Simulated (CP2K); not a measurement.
# CH3F3Si (methyltrifluorosilane) at MP2/6-31G(d) (spherical functions)

What is the vertical ionisation energy of CH3F3Si (methyltrifluorosilane) at MP2/6-31G* (spherical functions)? 

Program for the calculation: CP2K 2026.2.

1 further run of the same task is left out (set aside as unsound or not needed).

## 1. The system as given

CH3F3Si: 8 atoms, total charge 0, spin state singlet. SMILES: `C[Si](F)(F)F`. The coordinates come from a PBE0-D4/def2-TZVP relaxation.

Bond lengths: C1–Si2 1.828 Å, Si2–F3 1.579 Å, Si2–F4 1.579 Å, Si2–F5 1.579 Å, C1–H6 1.092 Å, C1–H7 1.092 Å, C1–H8 1.092 Å. Some angles: C1–Si2–F3 111.8°, C1–Si2–F4 111.8°, C1–Si2–F5 111.8°, F3–Si2–F4 107.1°, F3–Si2–F5 107.1°, F4–Si2–F5 107.1°, Si2–C1–H6 110.5°, Si2–C1–H7 110.5°, Si2–C1–H8 110.5°, H6–C1–H7 108.4°.

## 2. The energy at MP2/6-31G(d) (spherical functions)

Input file molecule.xyz:

```xyz
8

C     -0.805300    -0.182700     0.524000
Si     0.702800     0.141500    -0.456400
F      1.973400    -0.547200     0.179200
F      0.569400    -0.403000    -1.932400
F      1.014000     1.686000    -0.557800
H     -1.002200    -1.255200     0.579500
H     -0.690300     0.199900     1.540100
H     -1.669800     0.303700     0.067900
```

Input file molecule.inp:

```
&global
   project molecule
   run_type ENERGY
   print_level MEDIUM
&end global

&force_eval
   method QS
   &dft
      basis_set_file_name ./6_31gs.basis
      potential_file_name POTENTIAL
      &qs
         method GAPW
         eps_default 1.0E-10
      &end qs
      &mgrid
         cutoff 280
         rel_cutoff 50
         ngrids 4
      &end mgrid
      ! isolated system
      &poisson
         periodic NONE
         poisson_solver MULTIPOLE
      &end poisson
      ! SCF settings
      &scf
         scf_guess ATOMIC
         eps_scf 1.0E-07
         max_scf 150
         added_mos 3
         &diagonalization
            algorithm STANDARD
         &end diagonalization
         &mixing
            method DIRECT_P_MIXING
            alpha 0.4
         &end mixing
      &end scf
      ! exchange and correlation
      &xc
         &xc_functional NONE
         &end xc_functional
         ! exact exchange
         &hf
            fraction 1
            &screening
               eps_schwarz 1.0E-10
            &end screening
            &memory
               max_memory 1050
            &end memory
         &end hf
         &wf_correlation
            &mp2
               method DIRECT_CANONICAL
            &end mp2
            memory 900
         &end wf_correlation
      &end xc
      ! extra output
      &print
         &moments
            periodic F
            reference COM
            max_moment 1
         &end moments
         &mo ON
            energies T
            occupation_numbers T
            ndigits 6
            &each
               qs_scf 0
            &end each
            add_last NUMERIC
         &end mo
         &lowdin ON
         &end lowdin
         &hirshfeld OFF
         &end hirshfeld
         &mo_molden ON
            ndigits 8
         &end mo_molden
      &end print
   &end dft
   ! atoms, cell and kinds
   &subsys
      ! vacuum box
      &cell
         abc 10.6 9.9 10.5
         periodic NONE
      &end cell
      &topology
         coord_file_name molecule.xyz
         coord_file_format XYZ
         &center_coordinates
         &end center_coordinates
      &end topology
      &kind C
         basis_set 6-31Gs
         potential ALL
         lebedev_grid 194
         radial_grid 100
      &end kind
      &kind Si
         basis_set 6-31Gs
         potential ALL
         lebedev_grid 194
         radial_grid 100
      &end kind
      &kind F
         basis_set 6-31Gs
         potential ALL
         lebedev_grid 194
         radial_grid 100
      &end kind
      &kind H
         basis_set 6-31Gs
         potential ALL
         lebedev_grid 194
         radial_grid 100
      &end kind
   &end subsys
&end force_eval
```

On the command line:

```
OMP_NUM_THREADS=1 cp2k.psmp -i molecule.inp -o molecule.out
```

Log:

```text
CP2K| version string:                                       CP2K version 2026.2
[...]
 GLOBAL| Method name                                                        CP2K
[...]
 GLOBAL| Run type                                                         ENERGY
[...]
 DFT| Spin restricted Kohn-Sham (RKS) calculation                            RKS
 DFT| Multiplicity                                                             1
[...]
 DFT| Charge                                                                   0
[...]
 QS| Method:                                                                GAPW
[...]
 QS| Density cutoff [a.u.]:                                                140.0
[...]
 QS| Relative density cutoff [a.u.]:                                        25.0
[...]
                             - Atoms:                                          8
[...]
                             - Spherical basis functions:                     80
[...]
 Number of electrons:                                                         50
[...]
     1 P_Mix/Diag. 0.40E+00    5.4     0.62515679      -627.5844243021 -6.28E+02
[...]
    15 DIIS/Diag.  0.16E-06    0.5     0.00000006      -627.0687511077  7.96E-13
  *** SCF run converged in    15 steps ***
[...]
  Overlap energy of the core charge distribution:               0.00000269013624
  Self energy of the core charge distribution:               -472.69474479478146
  Core Hamiltonian energy:                                   -181.42054780386985
  Hartree energy:                                             106.68599923030648
  Exchange-correlation energy:                                  0.00000000000000
  Hartree-Fock Exchange energy:                               -57.15450183618297
[...]
                     Mulliken Population Analysis
 #  Atom  Element  Kind  Atomic population                           Net charge
       1     C        1          6.840621                             -0.840621
       2     Si       2         12.241404                              1.758596
       3     F        3          9.519651                             -0.519651
       4     F        3          9.519592                             -0.519592
       5     F        3          9.519458                             -0.519458
       6     H        4          0.786582                              0.213418
       7     H        4          0.786395                              0.213605
       8     H        4          0.786298                              0.213702
 # Total charge                             50.000000                 -0.000000
[...]
  Dipole moment [Debye]
    X= -0.2037991E+01 Y= -0.4376776E+00 Z=  0.1324934E+01  Total=      2.4699023
[...]
 ENERGY| Total FORCE_EVAL ( QS ) energy [hartree]           -627.808112563321288
[...]
```

Wall time 20 s (1 thread of Intel Xeon at 2.70GHz, shared host); peak memory 0.62 GiB.

## 3. The doublet cation at the same level

molecule.xyz is that of step 2.

Input file job.inp:

```
&FORCE_EVAL
    METHOD Quickstep
    &DFT
        BASIS_SET_FILE_NAME ./6_31gs.basis
        POTENTIAL_FILE_NAME POTENTIAL
        CHARGE 1
        MULTIPLICITY 2
        UKS T
        &QS
            METHOD GAPW
            EPS_DEFAULT 1.0E-10
        &END
        &MGRID
            CUTOFF 280
            REL_CUTOFF 50
            NGRIDS 4
        &END
        ! cluster boundary conditions
        &POISSON
            PERIODIC NONE
            POISSON_SOLVER MULTIPOLE
        &END
        ! self-consistent field
        &SCF
            SCF_GUESS ATOMIC
            EPS_SCF 1.0E-06
            MAX_SCF 50
            &OT ON
                MINIMIZER CG
                PRECONDITIONER FULL_ALL
            &END
            &OUTER_SCF
                EPS_SCF 1.0E-06
                MAX_SCF 8
            &END
        &END
        &XC
            &XC_FUNCTIONAL NONE
            &END
            &HF
                FRACTION 1
                &SCREENING
                    EPS_SCHWARZ 1.0E-10
                    SCREEN_ON_INITIAL_P F
                &END
                &INTERACTION_POTENTIAL
                    POTENTIAL_TYPE COULOMB
                &END
                &MEMORY
                    MAX_MEMORY 1050
                &END
            &END
            ! correlation from orbitals
            &WF_CORRELATION
                &MP2
                    METHOD DIRECT_CANONICAL
                &END
                MEMORY 900
            &END
        &END
        ! extra output
        &PRINT
            &MOMENTS
                PERIODIC F
                REFERENCE COM
                MAX_MOMENT 1
            &END
            &MO_CUBES
                NLUMO 1
                NHOMO -1
                WRITE_CUBE F
            &END
            &LOWDIN ON
            &END
            &HIRSHFELD OFF
            &END
        &END
    &END
    &SUBSYS
        ! vacuum box
        &CELL
            ABC [angstrom] 10.6 9.9 10.5
            PERIODIC NONE
        &END
        &TOPOLOGY
            COORD_FILE_NAME molecule.xyz
            COORD_FILE_FORMAT XYZ
            &CENTER_COORDINATES
            &END
        &END
        &KIND C
            BASIS_SET 6-31Gs
            POTENTIAL ALL
            LEBEDEV_GRID 194
            RADIAL_GRID 100
        &END
        &KIND Si
            BASIS_SET 6-31Gs
            POTENTIAL ALL
            LEBEDEV_GRID 194
            RADIAL_GRID 100
        &END
        &KIND F
            BASIS_SET 6-31Gs
            POTENTIAL ALL
            LEBEDEV_GRID 194
            RADIAL_GRID 100
        &END
        &KIND H
            BASIS_SET 6-31Gs
            POTENTIAL ALL
            LEBEDEV_GRID 194
            RADIAL_GRID 100
        &END
    &END
&END

&GLOBAL
    PROJECT_NAME job
    RUN_TYPE ENERGY
    PRINT_LEVEL MEDIUM
&END
```

On the command line:

```
OMP_NUM_THREADS=1 cp2k.psmp -i job.inp -o job.out
```

Log:

```text
CP2K| version string:                                       CP2K version 2026.2
[...]
 GLOBAL| Method name                                                        CP2K
[...]
 GLOBAL| Run type                                                         ENERGY
[...]
 DFT| Spin unrestricted (spin-polarized) Kohn-Sham calculation               UKS
 DFT| Multiplicity                                                             2
[...]
 DFT| Charge                                                                   1
[...]
 QS| Method:                                                                GAPW
[...]
 QS| Density cutoff [a.u.]:                                                140.0
[...]
 QS| Relative density cutoff [a.u.]:                                        25.0
[...]
                             - Atoms:                                          8
[...]
                             - Spherical basis functions:                     80
[...]
 Number of electrons:                                                         25
[...]
     1 OT CG       0.15E+00    5.9     0.19449114      -601.2091069583 -6.01E+02
[...]
     7 OT CG       0.82E+00    1.3     0.00000092      -626.6055385130 -6.60E-09
  *** SCF run converged in     7 steps ***
[...]
  Overlap energy of the core charge distribution:               0.00000269013624
  Self energy of the core charge distribution:               -472.69474479478146
  Core Hamiltonian energy:                                   -181.92977000126501
  Hartree energy:                                             107.41720039015300
  Exchange-correlation energy:                                  0.00000000000000
  Hartree-Fock Exchange energy:                               -56.76981720942720
[...]
                     Mulliken Population Analysis
 #  Atom  Element  Kind  Atomic population (alpha,beta) Net charge  Spin moment
       1     C        1         3.690719     3.048841    -0.739560     0.641879
       2     Si       2         6.174688     5.945448     1.879864     0.229240
       3     F        3         4.737145     4.688099    -0.425244     0.049045
       4     F        3         4.737132     4.687854    -0.424987     0.049278
       5     F        3         4.737049     4.687750    -0.424799     0.049299
       6     H        4         0.307810     0.314036     0.378154    -0.006226
       7     H        4         0.307744     0.313973     0.378282    -0.006229
       8     H        4         0.307713     0.313999     0.378289    -0.006286
 # Total charge and spin       25.000000    24.000000     1.000000     1.000000
[...]
  Dipole moment [Debye]
    X= -0.6908888E+01 Y= -0.1486586E+01 Z=  0.4492360E+01  Total=      8.3740058
[...]
 HOMO - LUMO gap [eV] :   12.323393
[...]
 ENERGY| Total FORCE_EVAL ( QS ) energy [hartree]           -627.333177146644289
[...]
```

It took 2.1 min on 1 thread of Intel Xeon at 2.70GHz, shared host; peak memory 0.65 GiB.

## 4. Outcome

Level: MP2/6-31G* (spherical functions).

| quantity | value |
| --- | --- |
| singlet CH3F3Si: total energy | -627.80811 Eh |
| singlet CH3F3Si: dipole moment (of the density that the program reports) | 2.47 D |
| singlet CH3F3Si: HOMO energy (Hartree–Fock orbitals) | -14.12 eV |
| singlet CH3F3Si: LUMO energy (Hartree–Fock orbitals) | 5.07 eV |
| singlet CH3F3Si: HOMO–LUMO gap (Hartree–Fock orbitals) | 19.19 eV |
| singlet CH3F3Si: correlation energy | -739.4 mEh |
| doublet cation: total energy | -627.33318 Eh |
| doublet cation: HOMO energy (Hartree–Fock orbitals) (highest over α and β) | -23.49 eV |
| doublet cation: LUMO energy (Hartree–Fock orbitals) (lowest over α and β) | -11.16 eV |
| doublet cation: correlation energy | -727.6 mEh |
| doublet cation: ⟨S²⟩ of the reference determinant | 0.757 |
| vertical ionisation energy (to the doublet cation) | 12.924 eV |

In words: The vertical ionisation energy comes to 12.92 eV (1247 kJ/mol).
